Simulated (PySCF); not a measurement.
# C₅FeN₅ (-3): ligand-field states

Aim: compute the ligand-field states of C₅FeN₅ (-3).

Computed with PySCF 2.14.0 and routines of our own; the level stands in each step. Atoms count from 0.

## Step 1: The starting structure

11 atoms, charge -3, states of the metal's open shell are computed; geometry from: model geometry, bond lengths from ionic radii.

## Step 2: Ligand-field states: state-averaged CASSCF in water

The job: settings as JSON, then the geometry in Å.

```
{"job": {"kind": "lf", "basis": {"metal": "x2c-TZVPall", "ligand": "x2c-SVPall"}, "nevpt": true, "solvent": "water"}, "charge": -3, "metal": "Fe", "open_shell": "d6"}
Fe     0.000000     0.000000     0.000000
C      0.000000     0.000000     1.950000
N      0.000000     0.000000     3.115000
C      1.920375     0.000000    -0.338614
N      3.067676     0.000000    -0.540914
C     -1.920375     0.000000    -0.338614
N     -3.067676     0.000000    -0.540914
C      0.000000     1.920375    -0.338614
N      0.000000     3.067676    -0.540914
C     -0.000000    -1.920375    -0.338614
N     -0.000000    -3.067676    -0.540914
```

With the program's defaults for keys left out, this is: state-averaged CASSCF of the metal d shell, SC-NEVPT2 on the averaged canonical orbitals, state-interaction spin-orbit coupling.

The run is started by

```bash
> OMP_NUM_THREADS=1 python lf_run.py task.json out
```

This one command runs all jobs of the session in turn.

The log of the run:

```text
basis functions 188, electrons 94, active (6e, 5o)
stage 1: DIIS on the effective Fock matrix, level shift 0.30
cycle   1  E = -1722.3008836403  dE = -1.722e+03  max|g| = 4.058e+00
cycle   2  E = -1728.6179133345  dE = -6.317e+00  max|g| = 1.817e+00
cycle   3  E = -1728.6423822413  dE = -2.447e-02  max|g| = 2.659e+00
cycle   4  E = -1732.6178450901  dE = -3.975e+00  max|g| = 3.060e-01
cycle   5  E = -1732.8441955780  dE = -2.264e-01  max|g| = 1.660e-01
cycle   6  E = -1732.8951941204  dE = -5.100e-02  max|g| = 6.970e-02
cycle   7  E = -1732.9036382186  dE = -8.444e-03  max|g| = 3.521e-02
cycle   8  E = -1732.9072372965  dE = -3.599e-03  max|g| = 1.255e-02
cycle   9  E = -1732.9075948077  dE = -3.575e-04  max|g| = 6.954e-03
cycle  10  E = -1732.9077429796  dE = -1.482e-04  max|g| = 5.864e-03
cycle  11  E = -1732.9077685045  dE = -2.552e-05  max|g| = 4.302e-03
cycle  12  E = -1732.9077849436  dE = -1.644e-05  max|g| = 4.274e-03
cycle  13  E = -1732.9077951045  dE = -1.016e-05  max|g| = 3.710e-03
cycle  14  E = -1732.9078081196  dE = -1.302e-05  max|g| = 2.918e-03
cycle  15  E = -1732.9078141812  dE = -6.062e-06  max|g| = 2.723e-03
cycle  16  E = -1732.9078181965  dE = -4.015e-06  max|g| = 2.620e-03
cycle  17  E = -1732.9078194633  dE = -1.267e-06  max|g| = 2.694e-03
cycle  18  E = -1732.9078200906  dE = -6.273e-07  max|g| = 2.692e-03
cycle  19  E = -1732.9078223031  dE = -2.212e-06  max|g| = 2.614e-03
cycle  20  E = -1732.9078273792  dE = -5.076e-06  max|g| = 1.774e-03
cycle  21  E = -1732.9078296875  dE = -2.308e-06  max|g| = 1.568e-03
cycle  22  E = -1732.9078315156  dE = -1.828e-06  max|g| = 1.361e-03
cycle  23  E = -1732.9078331124  dE = -1.597e-06  max|g| = 9.510e-04
cycle  24  E = -1732.9078341649  dE = -1.052e-06  max|g| = 7.264e-04
cycle  25  E = -1732.9078344959  dE = -3.310e-07  max|g| = 5.963e-04
cycle  26  E = -1732.9078346471  dE = -1.512e-07  max|g| = 5.976e-04
cycle  27  E = -1732.9078345670  dE =  8.006e-08  max|g| = 6.857e-04
cycle  28  E = -1732.9078342256  dE =  3.414e-07  max|g| = 8.315e-04
cycle  29  E = -1732.9078336998  dE =  5.258e-07  max|g| = 1.008e-03
stage 2: quasi-Newton rotations from the point of smallest gradient
cycle  31  E = -1732.9078354507  dE = -9.548e-07  max|g| = 1.950e-04
cycle  32  E = -1732.9078354835  dE = -3.282e-08  max|g| = 2.338e-04
cycle  33  E = -1732.9078355416  dE = -5.808e-08  max|g| = 3.257e-05
cycle  34  E = -1732.9078355434  dE = -1.867e-09  max|g| = 1.589e-05
cycle  35  E = -1732.9078355443  dE = -8.827e-10  max|g| = 9.225e-06
converged average energy = -1732.9078355443

 mult deg   label        CASSCF/cm-1   NEVPT2/cm-1
   3   2   3E                  0.0           0.0
   1   1   1A1              3071.5         328.6
   3   1   3B2              5052.5        5481.4
   3   1   3A2              6358.2        8035.5
   1   2   1E               9359.7        9069.0
   5   1   5B2              1161.8       11268.5
   5   2   5E                941.2       11720.4
   1   1   1B2             17812.0       16078.5
   1   1   1B1             17153.1       18844.5
   5   1   5A1              7022.6       19559.1
   3   2   3E              16516.4       20225.8
   1   1   1B2             19777.1       21371.4
   3   1   3A2             16086.0       22750.7
   3   2   3E              18046.5       25337.0
   1   1   1A1             23618.7       25902.6
   3   1   3B2             21992.2       30417.9
   1   1   1A2             24036.5       30565.4
   1   2   1E              26992.9       30709.3
   3   2   3E              22334.2       30902.9
   3   1   3A2             23318.9       31525.2
   3   2   3E              25981.5       32937.3
   3   1   3B1             24254.2       33417.4
   3   1   3A1             24577.2       33736.2
   3   2   3E              27808.0       35357.9
   3   1   3B2             28925.5       35739.2
   1   2   1E              28790.0       36018.2
   3   1   3A1             28437.2       38378.0
   3   2   3E              30906.8       38952.0
   3   1   3B1             30160.2       39474.0
   1   2   1E              37657.6       40833.2
   3   1   3B2             33115.0       42226.4
   1   1   1B2             35882.3       42671.5
   5   1   5B1             24875.0       43078.0
   3   1   3A1             34248.1       43605.7
   1   1   1A2             35648.6       43656.7
   1   1   1B1             35331.0       44811.3
   1   1   1A1             38181.5       45848.9
   1   1   1A1             40944.6       46044.9
   1   2   1E              40172.4       46593.4
   1   1   1B1             41950.8       48421.8
   1   1   1B2             41697.8       49177.8
   1   2   1E              44532.2       51232.9
   3   1   3A2             42220.5       54546.0
   3   1   3B1             42708.9       54776.3
   3   2   3E              43140.2       56925.7
   3   1   3B1             49041.0       61862.2
   3   2   3E              56867.4       62026.1
   1   1   1A1             51302.6       62698.4
   1   1   1A2             56416.8       63244.5
   1   1   1B1             54337.8       63388.1
   3   2   3E              49842.3       63931.6
   3   1   3A2             49200.2       65032.5
   1   1   1A1             66387.3       65336.5
   3   1   3A1             51098.9       65740.2
   3   1   3B1             59723.7       67432.8
   1   2   1E              53602.8       67985.0
   1   1   1A1             56012.9       68950.3
   1   2   1E              59216.9       69084.3
   3   1   3A2             63480.7       70432.8
   1   1   1B1             58463.2       70794.7

spin-orbit levels / cm-1
      0.00  x1  3E 0.57 1A1 0.43
    107.50  x1  3E 0.99
    130.34  x1  3E 1.00
    310.72  x2  3E 0.99
    543.70  x1  3E 1.00
   1183.69  x1  1A1 0.57 3E 0.43
   5811.78  x2  3B2 0.99
   5838.69  x1  3B2 0.99
   8298.32  x2  3A2 0.92 1E 0.08
   8393.14  x1  3A2 0.99
   9531.07  x2  1E 0.92 3A2 0.08
  11505.89  x1  5B2 0.80 5E 0.20
  11519.94  x2  5B2 0.82 5E 0.18
  11579.84  x1  5B2 0.94 5E 0.06
  11581.97  x1  5B2 0.95 5E 0.05
  11933.53  x2  5E 0.93 5B2 0.07
  11995.08  x1  5E 1.00
  12098.12  x1  5E 0.80 5B2 0.20
  12137.78  x2  5E 0.88 5B2 0.12
  12179.76  x1  5E 0.94 5B2 0.06
  12213.46  x1  5E 0.95 5B2 0.05
  12246.28  x2  5E 1.00
  16376.98  x1  1B2 0.99
  19175.42  x1  1B1 0.97
  19803.93  x1  5A1 0.88 3E 0.11
  19804.73  x1  5A1 0.89 3E 0.11
  19871.24  x2  5A1 0.91 3E 0.08
  19897.04  x1  5A1 0.93 3E 0.07
  20562.90  x1  3E 1.00
  20588.63  x1  3E 0.93 5A1 0.07
```

It took 25 s on 1 thread of Arm Neoverse V2, shared host; peak memory 0.48 GiB.

Warnings kept with the result: strongly covalent, metal-shell active space is small for this complex.

From this job:

```
             quantity     value
spin-orbit constant ζ  376 cm⁻¹
```

Powder susceptibility:

```
T (K)  χT (cm³ K/mol)  μ(eff)
    2           0.004    0.18
    5           0.011    0.29
   10           0.021    0.41
   20           0.043    0.58
   30           0.072    0.76
   50           0.188    1.23
   75           0.391    1.77
  100           0.579    2.15
  150           0.841    2.59
  200           0.992    2.82
  250           1.083    2.94
  300           1.141    3.02
```

## Step 3: Ligand-field states: state-averaged CASSCF (apical angle at 90°) in water

The job: settings as JSON, then the geometry in Å.

```
{"job": {"kind": "lf", "basis": {"metal": "x2c-TZVPall", "ligand": "x2c-SVPall"}, "nevpt": true, "solvent": "water", "reuse": true}, "charge": -3, "metal": "Fe", "open_shell": "d6"}
Fe     0.000000     0.000000     0.000000
C      0.000000     0.000000     1.950000
N      0.000000     0.000000     3.115000
C      1.950000     0.000000     0.000000
N      3.115000     0.000000     0.000000
C     -1.950000     0.000000     0.000000
N     -3.115000     0.000000     0.000000
C      0.000000     1.950000     0.000000
N      0.000000     3.115000     0.000000
C     -0.000000    -1.950000     0.000000
N     -0.000000    -3.115000     0.000000
```

With the program's defaults for keys left out, this is: state-averaged CASSCF of the metal d shell, SC-NEVPT2 on the averaged canonical orbitals, state-interaction spin-orbit coupling.

The log of the run:

```text
basis functions 188, electrons 94, active (6e, 5o)
start from the orbitals of the previous structure
stage 1: DIIS on the effective Fock matrix, level shift 0.30
cycle   1  E = -1720.9847934256  dE = -1.721e+03  max|g| = 3.016e+00
cycle   2  E = -1731.5857413939  dE = -1.060e+01  max|g| = 9.368e-01
cycle   3  E = -1732.6079439649  dE = -1.022e+00  max|g| = 3.707e-01
cycle   4  E = -1732.7902098875  dE = -1.823e-01  max|g| = 2.108e-01
cycle   5  E = -1732.8555660897  dE = -6.536e-02  max|g| = 7.817e-02
cycle   6  E = -1732.8777409863  dE = -2.217e-02  max|g| = 4.602e-02
cycle   7  E = -1732.8851787175  dE = -7.438e-03  max|g| = 3.365e-02
cycle   8  E = -1732.8871793379  dE = -2.001e-03  max|g| = 2.283e-02
cycle   9  E = -1732.8881638985  dE = -9.846e-04  max|g| = 1.468e-02
cycle  10  E = -1732.8885427959  dE = -3.789e-04  max|g| = 8.914e-03
...
cycle  34  E = -1732.8887650375  dE = -1.538e-09  max|g| = 3.417e-05
cycle  35  E = -1732.8887650378  dE = -3.095e-10  max|g| = 3.970e-05
cycle  36  E = -1732.8887650375  dE =  3.040e-10  max|g| = 3.633e-05
cycle  37  E = -1732.8887650372  dE =  2.517e-10  max|g| = 3.936e-05
cycle  38  E = -1732.8887650370  dE =  1.792e-10  max|g| = 3.833e-05
cycle  39  E = -1732.8887650363  dE =  7.258e-10  max|g| = 4.001e-05
cycle  40  E = -1732.8887650357  dE =  6.085e-10  max|g| = 4.296e-05
stage 2: quasi-Newton rotations from the point of smallest gradient
cycle  42  E = -1732.8887650413  dE = -3.812e-09  max|g| = 1.009e-05
cycle  43  E = -1732.8887650414  dE = -9.663e-11  max|g| = 1.417e-05
cycle  44  E = -1732.8887650415  dE = -1.380e-10  max|g| = 1.529e-06
converged average energy = -1732.8887650415

 mult deg   label        CASSCF/cm-1   NEVPT2/cm-1
   1   1   1A1                 0.0           0.0
   3   2   3E               -510.4        3321.7
   3   1   3B2              4073.5        8010.6
   1   2   1E               8874.8       12482.7
   3   1   3A2              8250.0       14550.7
   5   2   5E               1090.0       15633.5
   5   1   5B2              1832.5       15930.8
   1   1   1B2             17211.2       18703.2
   3   1   3A2             13675.8       23092.3
   1   1   1B1             19092.4       25405.6
   3   2   3E              17410.9       26163.5
   5   1   5A1              9489.2       26469.6
   3   2   3E              16934.5       26892.3
   1   1   1B2             21130.7       27610.3
   1   1   1A2             21587.2       30866.7
   1   1   1A1             25275.6       32228.6
   3   2   3E              22545.5       34809.4
   3   1   3B2             22813.3       35281.8
   3   2   3E              26001.5       36604.8
   3   1   3A2             24445.2       36679.2
   1   2   1E              27355.2       36920.1
   3   1   3B1             24553.9       37280.0
   1   2   1E              29314.6       38207.3
   3   1   3A1             25670.9       38561.3
   3   2   3E              28251.5       38767.8
   3   1   3B2             29669.5       40235.5
   1   2   1E              37113.3       43903.0
   3   1   3B1             31667.3       45246.7
   3   1   3A1             30729.2       45459.1
   3   2   3E              33468.3       47107.9
   1   1   1B2             36969.5       47603.6
   5   1   5B1             26261.0       48400.9
   1   1   1A2             36867.0       48855.7
   3   1   3B2             35539.4       49462.6
   1   1   1B1             36839.3       49773.1
   1   2   1E              40448.9       50342.6
   3   1   3A1             36742.7       50711.8
   1   1   1A1             41537.5       51479.7
   1   1   1A1             39876.2       51536.5
   1   1   1B1             42446.7       53256.4
   1   1   1B2             43961.4       56302.6
   1   2   1E              47237.5       59115.1
   3   1   3B1             44186.6       60295.9
   3   1   3A2             44168.4       61037.8
   3   2   3E              44138.0       61353.1
   1   1   1A1             50957.7       64225.2
   3   2   3E              50301.8       66910.4
   3   1   3B1             50441.4       67349.9
   3   2   3E              58137.0       67822.4
   1   1   1B1             55793.6       68520.5
   1   1   1A2             58191.1       69754.9
   1   1   1A1             67473.7       70362.6
   3   1   3A2             51289.1       70453.9
   3   1   3A1             52772.1       71320.3
   1   2   1E              54068.9       71365.4
   3   1   3B1             60831.8       72606.8
   1   1   1A1             57658.1       75017.2
   1   2   1E              61330.2       75414.2
   1   1   1B1             59631.0       75877.2
   3   1   3A2             65576.6       76208.3

spin-orbit levels / cm-1
      0.00  x1  1A1 0.97
   3181.63  x1  3E 0.99
   3206.18  x1  3E 1.00
   3390.81  x2  3E 0.99
   3623.98  x1  3E 1.00
   3698.97  x1  3E 0.97
   8104.78  x2  3B2 0.99
   8129.58  x1  3B2 0.99
  12548.92  x2  1E 0.97
  14656.85  x1  3A2 1.00
  14712.00  x2  3A2 0.97
  15515.19  x2  5E 0.90 5B2 0.10
  15541.15  x1  5E 0.82 5B2 0.18
  15663.67  x1  5E 1.00
  15690.90  x2  5E 0.91 5B2 0.09
  15741.22  x1  5E 0.80 5B2 0.19
  15773.43  x1  5E 0.77 5B2 0.23
  15904.89  x2  5E 0.99
  16095.82  x1  5B2 0.81 5E 0.19
  16103.38  x1  5B2 0.77 5E 0.23
  16138.85  x2  5B2 0.81 5E 0.19
  16149.89  x1  5B2 0.82 5E 0.18
  18781.41  x1  1B2 0.99
  23194.25  x1  3A2 0.99
  23211.25  x2  3A2 0.99
  25471.15  x1  1B1 0.94 3E 0.06
  26112.93  x1  3E 0.72 5A1 0.26
  26154.56  x1  3E 0.63 5A1 0.30 1B1 0.06
  26192.90  x2  3E 0.81 5A1 0.18
  26210.90  x1  3E 0.86 5A1 0.13
```

Run time: 24 s. Hardware: 1 thread of Arm Neoverse V2, shared host; peak memory 0.55 GiB.

Warnings kept with the result: strongly covalent, metal-shell active space is small for this complex.

Key values:

```
             quantity     value
spin-orbit constant ζ  379 cm⁻¹
```

Powder susceptibility:

```
T (K)  χT (cm³ K/mol)  μ(eff)
    2           0.000    0.06
   20           0.004    0.18
  100           0.021    0.41
  300           0.062    0.71
```

## Step 4: Ligand-field states: state-averaged CASSCF (apical angle at 95°) in water

The job: settings as JSON, then the geometry in Å.

```
{"job": {"kind": "lf", "basis": {"metal": "x2c-TZVPall", "ligand": "x2c-SVPall"}, "nevpt": true, "solvent": "water", "reuse": true}, "charge": -3, "metal": "Fe", "open_shell": "d6"}
Fe     0.000000     0.000000     0.000000
C      0.000000     0.000000     1.950000
N      0.000000     0.000000     3.115000
C      1.942580     0.000000    -0.169954
N      3.103146     0.000000    -0.271490
C     -1.942580     0.000000    -0.169954
N     -3.103146     0.000000    -0.271490
C      0.000000     1.942580    -0.169954
N      0.000000     3.103146    -0.271490
C     -0.000000    -1.942580    -0.169954
N     -0.000000    -3.103146    -0.271490
```

With the program's defaults for keys left out, this is: state-averaged CASSCF of the metal d shell, SC-NEVPT2 on the averaged canonical orbitals, state-interaction spin-orbit coupling.

The log of the run:

```text
basis functions 188, electrons 94, active (6e, 5o)
start from the orbitals of the previous structure
stage 1: DIIS on the effective Fock matrix, level shift 0.30
cycle   1  E = -1727.1731751025  dE = -1.727e+03  max|g| = 2.432e+00
cycle   2  E = -1732.3490858631  dE = -5.176e+00  max|g| = 7.232e-01
cycle   3  E = -1732.8060599927  dE = -4.570e-01  max|g| = 2.654e-01
cycle   4  E = -1732.8347104936  dE = -2.865e-02  max|g| = 1.956e-01
cycle   5  E = -1732.8740576104  dE = -3.935e-02  max|g| = 1.407e-01
cycle   6  E = -1732.8975840145  dE = -2.353e-02  max|g| = 3.142e-02
cycle   7  E = -1732.8979208308  dE = -3.368e-04  max|g| = 5.780e-02
cycle   8  E = -1732.8977937595  dE =  1.271e-04  max|g| = 3.816e-02
cycle   9  E = -1732.8985295854  dE = -7.358e-04  max|g| = 3.044e-02
cycle  10  E = -1732.8996526794  dE = -1.123e-03  max|g| = 2.804e-02
cycle  11  E = -1732.9005850321  dE = -9.324e-04  max|g| = 2.021e-02
cycle  12  E = -1732.9008070158  dE = -2.220e-04  max|g| = 1.787e-02
cycle  13  E = -1732.9007769688  dE =  3.005e-05  max|g| = 1.773e-02
cycle  14  E = -1732.9007776854  dE = -7.166e-07  max|g| = 1.716e-02
cycle  15  E = -1732.9009578507  dE = -1.802e-04  max|g| = 1.580e-02
cycle  16  E = -1732.9011499874  dE = -1.921e-04  max|g| = 1.348e-02
cycle  17  E = -1732.9013103140  dE = -1.603e-04  max|g| = 1.157e-02
cycle  18  E = -1732.9014228389  dE = -1.125e-04  max|g| = 1.064e-02
stage 2: quasi-Newton rotations from the point of smallest gradient
cycle  20  E = -1732.9016867685  dE = -2.639e-04  max|g| = 4.842e-03
cycle  21  E = -1732.9016970822  dE = -1.031e-05  max|g| = 5.390e-03
cycle  22  E = -1732.9017170990  dE = -2.002e-05  max|g| = 6.418e-04
cycle  23  E = -1732.9017180808  dE = -9.818e-07  max|g| = 3.450e-04
cycle  24  E = -1732.9017185794  dE = -4.986e-07  max|g| = 1.419e-04
cycle  25  E = -1732.9017186229  dE = -4.349e-08  max|g| = 7.320e-05
cycle  26  E = -1732.9017186341  dE = -1.119e-08  max|g| = 1.305e-05
cycle  27  E = -1732.9017186348  dE = -7.121e-10  max|g| = 5.778e-06
converged average energy = -1732.9017186348

 mult deg   label        CASSCF/cm-1   NEVPT2/cm-1
   1   1   1A1                 0.0           0.0
   3   2   3E              -1611.9        1718.9
   3   1   3B2              3114.0        6639.7
   1   2   1E               7765.9       10834.7
   3   1   3A2              6139.4       11589.3
   5   2   5E               -218.9       13844.3
   5   1   5B2               379.4       13923.7
   1   1   1B2             16250.1       17294.7
   1   1   1B1             16978.3       22441.5
   3   1   3A2             13486.5       22882.5
   3   2   3E              15703.5       23005.7
   5   1   5A1              7209.9       23417.7
   1   1   1B2             19146.7       24780.0
   3   2   3E              16254.2       26613.4
   1   1   1A1             23311.6       29372.6
   1   1   1A2             21411.2       30674.5
   3   2   3E              21215.1       33031.4
   3   1   3B2             21296.8       33191.1
   1   2   1E              26086.0       34275.9
   3   1   3A2             22800.8       34477.0
   3   2   3E              24820.2       34917.0
   3   1   3B1             23211.8       35538.6
   3   1   3A1             24057.5       36500.5
   1   2   1E              27713.8       37003.9
   3   2   3E              26834.8       37169.3
   3   1   3B2             28204.9       38306.4
   3   1   3A1             28522.4       42340.8
   1   2   1E              36138.0       42506.6
   3   1   3B1             29770.5       42654.6
   3   2   3E              31157.4       43662.6
   1   1   1B2             35320.4       45477.2
   5   1   5B1             24598.6       46205.5
   3   1   3B2             33287.7       46304.7
   1   1   1A2             35199.5       46645.5
   3   1   3A1             34463.2       47582.4
   1   1   1B1             35048.3       47710.5
   1   2   1E              39127.8       48657.2
   1   1   1A1             37971.2       49014.7
   1   1   1A1             40084.1       49063.7
   1   1   1B1             40935.8       50913.0
   1   1   1B2             41779.2       53177.6
   1   2   1E              44905.1       55722.0
   3   1   3B1             42441.1       57892.2
   3   1   3A2             42216.4       58239.8
   3   2   3E              42583.0       59483.6
   1   1   1A1             49952.5       63571.4
   3   1   3B1             48751.9       65066.3
   3   2   3E              56355.9       65220.3
   3   2   3E              49081.1       65724.4
   1   1   1B1             54060.5       66299.4
   1   1   1A2             56292.6       66928.2
   1   1   1A1             65725.1       68068.9
   3   1   3A2             49315.1       68265.6
   3   1   3A1             50993.9       69027.3
   1   2   1E              52764.3       70009.0
   3   1   3B1             59237.0       70464.2
   1   1   1A1             55851.7       72404.4
   1   2   1E              59286.8       72647.6
   1   1   1B1             58063.9       73842.9
   3   1   3A2             63588.9       73889.4

spin-orbit levels / cm-1
      0.00  x1  1A1 0.92 3E 0.08
   1651.06  x1  3E 0.99
   1675.23  x1  3E 1.00
   1857.83  x2  3E 0.99
   2090.50  x1  3E 1.00
   2233.68  x1  3E 0.92 1A1 0.08
   6802.37  x2  3B2 0.99
   6827.43  x1  3B2 0.99
  10900.50  x2  1E 0.87 3A2 0.13
  11768.74  x1  3A2 1.00
  11895.77  x2  3A2 0.87 1E 0.13
  13762.85  x2  5E 0.76 5B2 0.23
  13768.37  x1  5E 0.67 5B2 0.33
  13945.29  x1  5E 1.00
  13948.38  x2  5E 0.86 5B2 0.14
  13955.14  x1  5B2 0.50 5E 0.50
  13972.92  x1  5B2 0.57 5E 0.43
  14190.04  x2  5E 0.98
  14232.56  x1  5E 0.50 5B2 0.50
  14251.41  x1  5E 0.57 5B2 0.43
  14263.27  x2  5B2 0.61 5E 0.39
  14268.15  x1  5B2 0.67 5E 0.33
  17433.14  x1  1B2 0.99
  22564.37  x1  1B1 0.89 3E 0.10
  22889.96  x1  3A2 0.54 3E 0.41 5A1 0.04
  22952.83  x2  3A2 0.55 3E 0.39 5A1 0.06
  23056.43  x1  3E 0.74 5A1 0.25
  23089.04  x1  3E 0.65 5A1 0.25 1B1 0.10
  23165.69  x1  3E 1.00
  23217.12  x2  3E 0.46 3A2 0.45 5A1 0.10
```

Wall time 19 s (1 thread of Arm Neoverse V2, shared host); peak memory 0.55 GiB.

Warnings kept with the result: strongly covalent, metal-shell active space is small for this complex.

From this job:

```
             quantity     value
spin-orbit constant ζ  377 cm⁻¹
```

Powder susceptibility:

```
T (K)  χT (cm³ K/mol)  μ(eff)
    2           0.001    0.07
   20           0.005    0.21
  100           0.027    0.46
  300           0.082    0.81
```

(Part 1 of 2 ends here.)
